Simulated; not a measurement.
# Ba3MgF8: the cell at several levels of theory, part 2 of 3

The system is Ba3MgF8, fluorite host, a generated structure that needn't be the ground state.

Plane waves. The steps go on from the part before.

### Step 3. Relaxation with r2SCAN

Start: the result of step 2.

input.yaml

```yaml
crystal:
  lattice:
    - [4.0810912744, -5.9505173259, 0.0]
    - [4.0810912744, 5.9505173259, 0.0]
    - [0.0, 0.0, 4.4069547624]
  atoms:
    - { symbol: Ba, position: [0.0, 0.5, 0.0] }
    - { symbol: F, position: [0.4050094894, 0.1773084334, 0.5] }
    - { symbol: F, position: [0.1773084334, 0.4050094894, 0.5] }
    - { symbol: Mg, position: [0.5, 0.5, 0.5] }
    - { symbol: F, position: [0.8809187629, 0.1190812371, 0.0] }
    - { symbol: F, position: [0.6126039309, 0.3873960691, 0.0] }
    - { symbol: Ba, position: [0.0, 0.0, 0.5] }
    - { symbol: F, position: [0.3873960691, 0.6126039309, 0.0] }
    - { symbol: F, position: [0.1190812371, 0.8809187629, 0.0] }
    - { symbol: Ba, position: [0.5, 0.0, 0.0] }
    - { symbol: F, position: [0.8226915666, 0.5949905106, 0.5] }
    - { symbol: F, position: [0.5949905106, 0.8226915666, 0.5] }
kpoints:
  mp_grid: { grid: [4, 4, 6] }
hamiltonian:
  xc: r2scan
scf:
  occupations: { method: fermi_dirac, width: 0.02 }
relax:
  f_tol: 0.005
  cell: {}
```

What it wrote:

```text
Engine: dft, x86_64-unknown-linux-gnu
Pseudopotentials: kind: paw
Pseudopotential: Ba, paw, valence charge 10, recommended cutoff 500 eV (meta_gga), Ba.paw
Pseudopotential: F, paw, valence charge 7, recommended cutoff 500 eV (meta_gga), F.paw
Pseudopotential: Mg, paw, valence charge 10, recommended cutoff 500 eV (meta_gga), Mg.paw
Functional definition: r2SCAN
  parameter k0 = 0.174
  parameter k1 = 0.065
  parameter a1 = 4.9479
  exchange = r2scan_x(k0 = k0, k1 = k1, a1 = a1)
  correlation = r2scan_c
Crystal: 12 atoms, lattice volume = 214.042 Å³
Basis set: ecut = 500 eV, 5419 PW (Γ), exchange–correlation on 216×216×144 points (64 copies of the dense FFT grid, shifted against one another)
Bands: 60, of which v1, the nominal top of the filled ones, is band 48 counted from 1 (47 counted from 0)
Symmetry: 8 space group operations
Space group: Cmmm (ITA 65), of the structure as read, at distance tolerance 6.0e-5 Å
k-points: 28 of 96
Non-local potential: Ba, projectors of the file, l = 0: 3, l = 1: 2, l = 2: 2, l = 3: 2
Non-local potential: F, projectors of the file, l = 0: 2, l = 1: 2, l = 2: 1
Non-local potential: Mg, projectors of the file, l = 0: 3, l = 1: 2, l = 2: 1
PAW form: soft (Blöchl's): semilocal exchange-correlation on the pseudo side does not see the compensation charge
PAW frozen core: Ba, regenerated for the run's functional (the file was generated under x = pbe(κ = 0.804, μ = 0.2195149727645171), c = pbe(β = 0.06672455060314922))
PAW frozen core: F, regenerated for the run's functional (the file was generated under x = pbe(κ = 0.804, μ = 0.2195149727645171), c = pbe(β = 0.06672455060314922))
PAW frozen core: Mg, regenerated for the run's functional (the file was generated under x = pbe(κ = 0.804, μ = 0.2195149727645171), c = pbe(β = 0.06672455060314922))
PAW one-centre angular grid: Ba, 302 points (default); XC on 160 Gauss nodes
PAW one-centre angular grid: F, 302 points (default); XC on 160 Gauss nodes
PAW one-centre angular grid: Mg, 302 points (default); XC on 224 Gauss nodes
Initial density: superposition of atomic densities (neutral atoms: chi_scale 0, normalization atom), corrected by the library's trained network
Initial wavefunctions: pseudopotential atomic-orbital guess
Functional: x = r2scan, c = r2scan; τ floored in thin density (d = 2e-4 eV/Å³)
SCF iter   1: F=—  HF=-26321.480160 eV  |F-HF|=—  |Δ(HF+E_count)|=         —  Δρ=9.43e-3  dr2=1.96e-1  dr2_τ=2.48e-1  ethr=1.77e-3  ⟨swp⟩=8.0  Hψ=7780  notcnv=0  defer=22
preconditioner: auto → Resta (q_TF=auto, 2.387 Å⁻¹)  ε∞=2.9  [insulator: Δε(μ)=6.083 eV  Ē_g=17.302 eV  σ=0.020 eV  W_gap=1.00  n_scr=56 (ndim 8)  ℏωp=23.8 eV  f_vac=0.122  D(μ)=0.00/eV (n_scr^D=0)  ε∞_Penn≈2.9]
SCF iter   2: F=—  HF=-26321.777135 eV  |F-HF|=—  |Δ(HF+E_count)|=   2.97e-1  Δρ=4.15e-3  dr2=1.77e-2  dr2_τ=4.27e-3  ethr=2.05e-4  ⟨swp⟩=3.0  Hψ=3464  notcnv=0  defer=140
SCF iter   3: F=—  HF=-26321.774063 eV  |F-HF|=—  |Δ(HF+E_count)|=   3.07e-3  Δρ=1.54e-3  dr2=4.09e-3  dr2_τ=4.76e-4  ethr=1.84e-5  ⟨swp⟩=3.0  Hψ=3029  notcnv=0
automatic band count: iteration 3 solves 55 bands in place of 60: the levels show a gap, and the empty bands left out lie too high to hold charge; the band table lists the bands solved (type scf.n_extra_bands for more)
SCF iter   4: F=—  HF=-26321.773159 eV  |F-HF|=—  |Δ(HF+E_count)|=   9.04e-4  Δρ=3.67e-4  dr2=1.50e-4  dr2_τ=2.51e-5  ethr=4.26e-6  ⟨swp⟩=3.0  Hψ=2974  notcnv=0
SCF iter   5: F=—  HF=-26321.772925 eV  |F-HF|=—  |Δ(HF+E_count)|=   2.34e-4  Δρ=1.25e-4  dr2=2.21e-5  dr2_τ=2.38e-6  ethr=1.56e-7  ⟨swp⟩=2.0  Hψ=2753  notcnv=0
SCF iter   6: F=—  HF=-26321.773418 eV  |F-HF|=—  |Δ(HF+E_count)|=   4.93e-4  Δρ=4.74e-5  dr2=3.11e-6  dr2_τ=3.41e-7  ethr=2.30e-8  ⟨swp⟩=2.0  Hψ=2688  notcnv=0
SCF iter   7: F=—  HF=-26321.773418 eV  |F-HF|=—  |Δ(HF+E_count)|=   4.49e-7  Δρ=7.66e-6  dr2=1.37e-7  dr2_τ=1.14e-8  ethr=3.24e-9  ⟨swp⟩=2.0  Hψ=2705  notcnv=0
SCF iter   8: F=-26321.773419 eV  HF=-26321.773419 eV  |F-HF|=1.07e-9  |Δ(HF+E_count)|=   1.64e-7  Δρ=3.50e-6  dr2=1.96e-8  dr2_τ=1.52e-9  ethr=1.04e-10  ⟨swp⟩=4.0  Hψ=5618  notcnv=0
SCF 1 converged in 8 iterations: F = -26321.773419 eV  dr2 = 1.96e-8
relax step   1: F+E_penalty+E_count = -26321.77341856 eV  Δ(F+E_penalty+E_count) = +0.000e0 eV  max|allowed force component| = 6.019e-2 eV/Å  Δτ_max = 0.0000 Å  P = -1.816 GPa  Ω = 214.042 Å³  (8 SCF iters, dr2 threshold 1.00e-7 eV, accepted)
Crystal: 12 atoms, lattice volume = 202.073 Å³
Basis set: ecut = 500 eV, 5109 PW (Γ), exchange–correlation on 216×216×144 points (64 copies of the dense FFT grid, shifted against one another)
Initial density: handed on by an earlier stage of this run
Initial wavefunctions: those handed on with the density
iter 1 solved again at ethr=6.37e-5 eV; its pass at ethr=3.10e-3 eV (dr2=6.11e-2 eV) is discarded
SCF iter   1: F=—  HF=-26321.787731 eV  |F-HF|=—  |Δ(HF+E_count)|=         —  Δρ=4.59e-3  dr2=6.25e-2  dr2_τ=3.86e-1  ethr=6.37e-5  ⟨swp⟩=2.9  Hψ=7512  notcnv=0
automatic band count: iteration 1 solves 55 bands in place of 60: the levels show a gap, and the empty bands left out lie too high to hold charge; the band table lists the bands solved (type scf.n_extra_bands for more)
preconditioner: auto → Resta (q_TF=auto, 2.410 Å⁻¹)  ε∞=3.2  [insulator: Δε(μ)=5.815 eV  Ē_g=16.588 eV  σ=0.020 eV  W_gap=1.00  n_scr=52 (ndim 8)  ℏωp=24.5 eV  f_vac=0.108  D(μ)=0.00/eV (n_scr^D=0)  ε∞_Penn≈3.2]
SCF iter   2: F=—  HF=-26321.764618 eV  |F-HF|=—  |Δ(HF+E_count)|=   2.31e-2  Δρ=2.36e-3  dr2=1.57e-2  dr2_τ=1.03e-3  ethr=6.37e-5  ⟨swp⟩=4.0  Hψ=3225  notcnv=0
SCF iter   3: F=—  HF=-26321.761711 eV  |F-HF|=—  |Δ(HF+E_count)|=   2.91e-3  Δρ=9.16e-4  dr2=3.19e-3  dr2_τ=1.56e-4  ethr=1.63e-5  ⟨swp⟩=3.6  Hψ=2795  notcnv=0  defer=1
SCF iter   4: F=—  HF=-26321.761034 eV  |F-HF|=—  |Δ(HF+E_count)|=   6.77e-4  Δρ=2.87e-4  dr2=1.83e-4  dr2_τ=1.22e-5  ethr=3.32e-6  ⟨swp⟩=2.6  Hψ=2821  notcnv=0  defer=82
SCF iter   5: F=—  HF=-26321.761640 eV  |F-HF|=—  |Δ(HF+E_count)|=   6.06e-4  Δρ=1.33e-4  dr2=2.31e-5  dr2_τ=2.49e-6  ethr=1.91e-7  ⟨swp⟩=2.0  Hψ=2626  notcnv=0  defer=82
SCF iter   6: F=—  HF=-26321.761645 eV  |F-HF|=—  |Δ(HF+E_count)|=   5.28e-6  Δρ=6.50e-5  dr2=5.25e-6  dr2_τ=5.50e-7  ethr=2.41e-8  ⟨swp⟩=2.0  Hψ=2555  notcnv=0  defer=82
SCF iter   7: F=-26321.761646 eV  HF=-26321.761646 eV  |F-HF|=2.73e-7  |Δ(HF+E_count)|=   6.62e-7  Δρ=1.04e-5  dr2=2.57e-7  dr2_τ=2.09e-8  ethr=1.25e-9  ⟨swp⟩=4.0  Hψ=5588  notcnv=0
SCF 2 converged in 7 iterations: F = -26321.761646 eV  dr2 = 2.57e-7
relax step   2: F+E_penalty+E_count = -26321.76164624 eV  Δ(F+E_penalty+E_count) = +1.177e-2 eV  max|allowed force component| = 2.578e-1 eV/Å  Δτ_max = 0.0277 Å  P = +2.108 GPa  Ω = 202.073 Å³  energy of the carried Pulay correction = +5.805e-3 eV  (7 SCF iters, dr2 threshold 1.20e-6 eV, rejected (line search))
Crystal: 12 atoms, lattice volume = 209.077 Å³
Basis set: ecut = 500 eV, 5305 PW (Γ), exchange–correlation on 216×216×144 points (64 copies of the dense FFT grid, shifted against one another)
iter 1 solved again at ethr=4.16e-5 eV; its pass at ethr=3.10e-3 eV (dr2=3.99e-2 eV) is discarded
SCF iter   1: F=—  HF=-26321.571162 eV  |F-HF|=—  |Δ(HF+E_count)|=         —  Δρ=4.64e-3  dr2=4.07e-2  dr2_τ=4.06e-1  ethr=4.16e-5  ⟨swp⟩=3.1  Hψ=7589  notcnv=0
automatic band count: iteration 1 solves 55 bands in place of 60: the levels show a gap, and the empty bands left out lie too high to hold charge; the band table lists the bands solved (type scf.n_extra_bands for more)
preconditioner: auto → Resta (q_TF=auto, 2.396 Å⁻¹)  ε∞=3.2  [insulator: Δε(μ)=5.818 eV  Ē_g=16.408 eV  σ=0.020 eV  W_gap=1.00  n_scr=56 (ndim 8)  ℏωp=24.1 eV  f_vac=0.127  D(μ)=0.00/eV (n_scr^D=0)  ε∞_Penn≈3.2]
SCF iter   2: F=—  HF=-26321.814765 eV  |F-HF|=—  |Δ(HF+E_count)|=   2.44e-1  Δρ=2.52e-3  dr2=9.03e-3  dr2_τ=1.08e-3  ethr=4.16e-5  ⟨swp⟩=3.7  Hψ=3109  notcnv=0
SCF iter   3: F=—  HF=-26321.813592 eV  |F-HF|=—  |Δ(HF+E_count)|=   1.17e-3  Δρ=9.96e-4  dr2=2.71e-3  dr2_τ=1.66e-4  ethr=9.41e-6  ⟨swp⟩=2.1  Hψ=2723  notcnv=0
SCF iter   4: F=—  HF=-26321.813012 eV  |F-HF|=—  |Δ(HF+E_count)|=   5.80e-4  Δρ=2.23e-4  dr2=1.62e-4  dr2_τ=6.58e-6  ethr=2.82e-6  ⟨swp⟩=2.7  Hψ=2732  notcnv=0
SCF iter   5: F=—  HF=-26321.813062 eV  |F-HF|=—  |Δ(HF+E_count)|=   4.94e-5  Δρ=9.96e-5  dr2=1.47e-5  dr2_τ=1.48e-6  ethr=1.68e-7  ⟨swp⟩=2.0  Hψ=2740  notcnv=0
SCF iter   6: F=—  HF=-26321.813560 eV  |F-HF|=—  |Δ(HF+E_count)|=   4.98e-4  Δρ=7.77e-5  dr2=7.36e-6  dr2_τ=6.89e-7  ethr=1.53e-8  ⟨swp⟩=2.0  Hψ=2694  notcnv=0
SCF iter   7: F=—  HF=-26321.813559 eV  |F-HF|=—  |Δ(HF+E_count)|=   1.23e-6  Δρ=1.35e-5  dr2=2.45e-7  dr2_τ=1.69e-8  ethr=7.67e-9  ⟨swp⟩=2.0  Hψ=2520  notcnv=0
SCF iter   8: F=—  HF=-26321.813559 eV  |F-HF|=—  |Δ(HF+E_count)|=   2.23e-7  Δρ=2.51e-6  dr2=1.28e-8  dr2_τ=7.24e-10  ethr=2.55e-10  ⟨swp⟩=2.0  Hψ=2732  notcnv=0
SCF iter   9: F=—  HF=-26321.813559 eV  |F-HF|=—  |Δ(HF+E_count)|=   9.09e-9  Δρ=2.49e-6  dr2=7.29e-9  dr2_τ=6.83e-10  ethr=1.33e-11  ⟨swp⟩=2.0  Hψ=2667  notcnv=0
SCF iter  10: F=—  HF=-26321.813559 eV  |F-HF|=—  |Δ(HF+E_count)|=   1.58e-9  Δρ=3.02e-7  dr2=1.54e-10  dr2_τ=1.22e-11  ethr=7.59e-12  ⟨swp⟩=2.0  Hψ=2444  notcnv=0
SCF iter  11: F=-26321.813559 eV  HF=-26321.813559 eV  |F-HF|=3.64e-12  |Δ(HF+E_count)|=  7.28e-11  Δρ=8.38e-8  dr2=1.50e-11  dr2_τ=8.80e-13  ethr=1.00e-12  ⟨swp⟩=4.0  Hψ=5631  notcnv=0
SCF 3 converged in 11 iterations: F = -26321.813559 eV  dr2 = 1.50e-11
relax step   3: F+E_penalty+E_count = -26321.81355879 eV  Δ(F+E_penalty+E_count) = -4.014e-2 eV  max|allowed force component| = 2.233e-2 eV/Å  Δτ_max = 0.0177 Å  P = -0.446 GPa  Ω = 209.077 Å³  energy of the carried Pulay correction = +2.341e-3 eV  (11 SCF iters, accepted)
[... 12 lines left out ...]
relax step   4: F+E_penalty+E_count = -26321.81656717 eV  Δ(F+E_penalty+E_count) = -3.008e-3 eV  max|allowed force component| = 9.894e-3 eV/Å  Δτ_max = 0.0057 Å  P = +0.037 GPa  Ω = 207.487 Å³  energy of the carried Pulay correction = +3.110e-3 eV  (6 SCF iters, dr2 threshold 5.45e-7 eV, accepted)
[... 10 lines left out ...]
relax step   5: F+E_penalty+E_count = -26321.81656285 eV  Δ(F+E_penalty+E_count) = +4.319e-6 eV  max|allowed force component| = 4.667e-3 eV/Å  Δτ_max = 0.0015 Å  P = +0.001 GPa  Ω = 207.602 Å³  energy of the carried Pulay correction = +3.054e-3 eV  (5 SCF iters, dr2 threshold 9.44e-9 eV, accepted)
Basis set: ecut = 500 eV, 5273 PW (Γ), exchange–correlation on 216×216×128 points (64 copies of the dense FFT grid, shifted against one another)
Initial wavefunctions: pseudopotential atomic-orbital guess (no wavefunctions were taken with the density)
iter 1 solved again at ethr=5.58e-8 eV; its pass at ethr=3.10e-3 eV (dr2=5.36e-5 eV) is discarded
SCF iter   1: F=—  HF=-26321.813077 eV  |F-HF|=—  |Δ(HF+E_count)|=         —  Δρ=1.13e-4  dr2=2.64e-6  dr2_τ=9.26e-6  ethr=5.58e-8  ⟨swp⟩=3.6  Hψ=14425  notcnv=0
preconditioner: auto → Resta (q_TF=auto, 2.399 Å⁻¹)  ε∞=3.0  [insulator: Δε(μ)=5.727 eV  Ē_g=17.184 eV  σ=0.020 eV  W_gap=1.00  n_scr=56 (ndim 8)  ℏωp=24.2 eV  f_vac=0.121  D(μ)=0.00/eV (n_scr^D=0)  ε∞_Penn≈3.0]
SCF iter   2: F=—  HF=-26321.813082 eV  |F-HF|=—  |Δ(HF+E_count)|=   5.35e-6  Δρ=5.68e-5  dr2=7.97e-7  dr2_τ=1.28e-6  ethr=2.75e-9  ⟨swp⟩=2.0  Hψ=2982  notcnv=0
SCF iter   3: F=—  HF=-26321.813084 eV  |F-HF|=—  |Δ(HF+E_count)|=   1.50e-6  Δρ=1.54e-5  dr2=1.62e-7  dr2_τ=5.73e-8  ethr=8.30e-10  ⟨swp⟩=2.0  Hψ=2828  notcnv=0
SCF iter   4: F=—  HF=-26321.813084 eV  |F-HF|=—  |Δ(HF+E_count)|=   1.94e-9  Δρ=1.17e-6  dr2=1.63e-9  dr2_τ=3.43e-10  ethr=1.69e-10  ⟨swp⟩=2.0  Hψ=2830  notcnv=0
SCF iter   5: F=-26321.813084 eV  HF=-26321.813084 eV  |F-HF|=0.00e0  |Δ(HF+E_count)|=   1.23e-9  Δρ=3.05e-7  dr2=1.10e-10  dr2_τ=3.63e-11  ethr=1.00e-12  ⟨swp⟩=4.5  Hψ=8109  notcnv=0
SCF 6 converged in 5 iterations: F = -26321.813084 eV  dr2 = 1.10e-10
relax step   6: F+E_penalty+E_count = -26321.81308368 eV  Δ(F+E_penalty+E_count) = +3.479e-3 eV  max|allowed force component| = 4.389e-3 eV/Å  Δτ_max = 0.0000 Å  P = +0.021 GPa  Ω = 207.602 Å³  stress off target by 2.80e-2 GPa  SCF on the basis re-selected at this cell (its energy is not comparable with the rows above)  (5 SCF iters)
basis re-selected at this cell: Δ(F+E_penalty+E_count) = +3.479e-3 eV, ΔP = +0.020 GPa vs the last step (what re-selecting the basis moved, of the pressure what is left beyond the Pulay correction that the steps carried, after the strain that the cell walked since its last selection, with what the two solves' SCF thresholds leave and, on support functions, any second-order correction that the steps lacked; it is no measure of the basis error at this ecutwfc). The dense FFT grid was sized anew with the basis: this SCF ran on 54×54×32 points, the steps before it on 54×54×36, so part of this shift can come from that change (see relax.cell in the input reference). This SCF's stress stands 2.80e-2 GPa from its target on what of the cell is left free (relax.cell.stress_tol is 5.00e-2 GPa) and its largest allowed force component is 4.39e-3 eV/Å (relax.f_tol is 5.00e-3 eV/Å): within both
SCF converged after 5 iterations
Free energy (F): -26321.813084 eV
Harris-Foulkes:  -26321.813084 eV  (|F-HF|=0.00e0)
Internal energy: -26321.813084 eV  (E = F + TS)
E sigma→0 (E₀):  -26321.813084 eV
Fermi energy:    6.766485 eV
--- Per-component energies (eV) ---
  E_band       = -766.867848
  E_kinetic    = 2257.361546
  E_local      = -7557.213986  (includes V_loc(G=0)·N_el)
  E_nonlocal   = 844.344030
  E_hartree    = 2862.808365
  E_xc         = -1141.333766
  E_vxc        = -1425.152424  (∫ρ·V_xc dr)
  E_paw        = -17675.693615  (= ΣΔE_a)
  E_vpaw       = -705.775173  (= ΣTr[D̂ρ^β])
  E_aug_tail   = 0.008250  (compensation charges beyond the density's cutoff)
  E_vtau       = 93.942408  (kinetic-family band-sum trace: ∫τ·v_τ [+ j·A + Jᵃ·Aᵃ] dr)
  E_ewald      = -5912.027816
  E_core_change = -0.066093  (= ΣΔE_core)
  E_smearing   = -0.000000  (= −TS)
  E_closure    = 0.000000  (closes the sum)
  Σ components = -26321.813084   (vs F -26321.813084, Δ=0.00e0)
--- Forces (eV/Å), atoms counted from 1 ---
  atom   1  Ba     0.00000000    -0.00000000     0.00000000
  atom   2  F      0.00196166    -0.00166877    -0.00000000
  atom   3  F      0.00196166     0.00166877    -0.00000000
  atom   4  Mg    -0.00000000     0.00000000     0.00000000
  atom   5  F      0.00000000     0.00226949    -0.00000000
  atom   6  F     -0.00000000    -0.00438949     0.00000000
  atom   7  Ba     0.00000000     0.00000000     0.00000000
  atom   8  F      0.00000000     0.00438949    -0.00000000
  atom   9  F     -0.00000000    -0.00226949     0.00000000
  atom  10  Ba     0.00000000    -0.00000000    -0.00000000
  atom  11  F     -0.00196166    -0.00166877     0.00000000
  atom  12  F     -0.00196166     0.00166877     0.00000000
  max |Σ_I F_I| component: 1.30e-18 eV/Å
--- Stress (GPa, compression-positive) ---
        0.009346       0.000000      -0.000000
        0.000000       0.027990      -0.000000
       -0.000000      -0.000000       0.024906
  P = ⅓ Tr σ = 0.0207 GPa (0.207 kbar)
--- Band table (eV; the first three rows and the last of 28) ---
  k-point 0: bands = ["-71.5354", "-36.6617", "-36.6249", "-36.6042", "-21.1297", "-20.5332", "-20.4226", "-18.5951", "-18.2763", "-17.7022", "-17.5757", "-17.5510", "-17.4314", "-16.6095", "-16.5197", "-5.9542", "-5.8524", "-5.6732", "-5.4597", "-5.3305", "-5.2610", "-5.2493", "-5.0515", "-4.8847", "0.3517", "0.5343", "0.7649", "0.7880", "1.3980", "1.4929", "1.6019", "1.6982", "1.7081", "1.7773", "1.8261", "1.8268", "1.8909", "1.9528", "2.2207", "2.3003", "2.3816", "2.5638", "2.6878", "3.0041", "3.3086", "3.4518", "3.4737", "3.8565", "9.6172", "10.9343", "12.1895", "12.3656", "12.4418", "12.4464", "12.6481", "12.8304", "13.2476", "13.5075", "13.5783", "14.2314"]
  k-point 1: bands = ["-71.5354", "-36.6618", "-36.6249", "-36.6042", "-21.0733", "-20.5329", "-20.4011", "-18.5882", "-18.3300", "-17.6981", "-17.5911", "-17.5638", "-17.4642", "-16.6120", "-16.5316", "-5.8882", "-5.8161", "-5.7744", "-5.4477", "-5.3758", "-5.2981", "-5.2686", "-5.0797", "-4.9312", "0.4494", "0.7531", "0.7926", "0.8172", "1.3474", "1.4043", "1.5918", "1.6973", "1.7664", "1.7880", "1.8736", "1.8902", "1.9149", "1.9562", "2.1576", "2.2642", "2.3684", "2.4985", "2.6784", "3.1544", "3.2299", "3.4567", "3.4709", "3.8653", "9.9617", "11.1359", "11.3421", "11.9182", "12.4517", "12.7060", "13.0398", "13.2023", "13.3360", "13.6263", "13.6691", "14.1464"]
  k-point 2: bands = ["-71.5354", "-36.6620", "-36.6249", "-36.6042", "-20.9366", "-20.5527", "-20.3567", "-18.5742", "-18.4388", "-17.6899", "-17.6737", "-17.5392", "-17.5310", "-16.6161", "-16.5564", "-5.9636", "-5.7397", "-5.7246", "-5.4869", "-5.4237", "-5.3872", "-5.3052", "-5.1311", "-5.0202", "0.6790", "0.8225", "0.8766", "1.2134", "1.3468", "1.3562", "1.4450", "1.4876", "1.7139", "1.8404", "1.8445", "1.8933", "1.9120", "2.1110", "2.2086", "2.3233", "2.3398", "2.5686", "2.6399", "3.1726", "3.2724", "3.4514", "3.4554", "3.8835", "10.5998", "10.6290", "11.5798", "11.6600", "12.4770", "12.6547", "13.1321", "13.3949", "13.5662", "13.6682", "13.8765", "13.9153"]
  k-point 27: bands = ["-71.5354", "-36.6621", "-36.6249", "-36.6042", "-20.8407", "-20.5753", "-20.3341", "-18.7395", "-18.3270", "-17.7428", "-17.6595", "-17.5881", "-17.5047", "-16.7530", "-16.4323", "-6.0973", "-5.8938", "-5.6012", "-5.6002", "-5.3512", "-5.3386", "-5.1691", "-5.1466", "-5.0761", "0.4964", "0.6254", "1.0539", "1.1940", "1.3784", "1.4172", "1.4608", "1.5571", "1.6512", "1.6715", "1.7473", "1.9000", "2.0743", "2.1089", "2.4120", "2.5037", "2.5487", "2.6610", "2.9081", "3.0963", "3.1307", "3.3234", "3.4632", "3.6749", "9.7396", "11.2048", "11.9428", "12.4660", "12.5362", "12.5547", "12.7470", "13.4057", "13.5644", "13.7267", "14.4352", "14.5346"]
--- Relaxed structure (5 steps of the walk, 4 accepted, 1 SCFs on fresh bases) ---
  F+E_penalty+E_count = -26321.81308368 eV   max|allowed force component| = 4.389e-3 eV/Å   (the final SCF, on the basis selected at the relaxed cell)
  cell:  # Å, volume = 207.6021 Å³
    - [4.044843712586808, -5.896631495396313, 7.104966068675e-18]
    - [4.044843712586808, 5.896631495396313, -7.104966068675003e-18]
    - [-1.9864329344365257e-33, -5.261939817695086e-18, 4.352071942430471]
  atoms:
    - { symbol: Ba, position: [3.642066236265906e-37, 0.5, -9.62964972193618e-35] }
    - { symbol: F, position: [0.4060445023151225, 0.17885028144168197, 0.5] }
    - { symbol: F, position: [0.17885028144168197, 0.4060445023151225, 0.5] }
    - { symbol: Mg, position: [0.5, 0.5, 0.5] }
    - { symbol: F, position: [0.8812918450434968, 0.11870815495650316, -5.59281977458911e-20] }
    - { symbol: F, position: [0.610783136127362, 0.389216863872638, 2.729526777784949e-19] }
    - { symbol: Ba, position: [7.59179211588911e-21, -7.591792115889159e-21, 0.5] }
    - { symbol: F, position: [0.389216863872638, 0.610783136127362, -2.7295267777849507e-19] }
    - { symbol: F, position: [0.11870815495650316, 0.8812918450434968, 5.59281977458913e-20] }
    - { symbol: Ba, position: [0.5, 3.6420662362659082e-37, 9.62964972193618e-35] }
    - { symbol: F, position: [0.8211497185583181, 0.5939554976848775, 0.5] }
    - { symbol: F, position: [0.5939554976848775, 0.8211497185583181, 0.5] }
```

Run time: 11 s. Hardware: 1 × NVIDIA H100 80GB HBM3 with 2 threads of AMD EPYC 7R13 (Zen 3), shared host; peak host memory 1.3 GiB.

Ionic steps:

| step | energy change (meV/atom) | largest force (eV/Å) | pressure (GPa) | volume (Å³/atom) |
| --- | --- | --- | --- | --- |
| 1 | 0.0 | 0.0602 | -1.82 | 17.837 |
| 2* | 1.0 | 0.2578 | 2.11 | 16.839 |
| 3 | -3.3 | 0.0223 | -0.45 | 17.423 |
| 4 | -3.6 | 0.0099 | 0.04 | 17.291 |
| 5 | -3.6 | 0.0047 | 0.00 | 17.300 |
| 6 | -3.3 | 0.0044 | 0.02 | 17.300 |

A star marks a trial step that the optimiser took back.

Step 6 solves the same cell on a plane-wave basis chosen anew, so the energy can jump there without a move.

The table lists every geometry solved, with passes on a fresh basis, whose energies don't compare exactly with the rows above.

|  | before | after | change |
| --- | --- | --- | --- |
| a (Å) | 8.162 | 8.090 | -0.89 % |
| b (Å) | 11.901 | 11.793 | -0.91 % |
| c (Å) | 4.407 | 4.352 | -1.25 % |
| volume (Å³/atom) | 17.837 | 17.300 | -3.01 % |
| shortest distance (Å) | 2.178 | 2.148 | -1.35 % |
| space group | Cmmm | Cmmm | same |

[end of part 2 of 3]
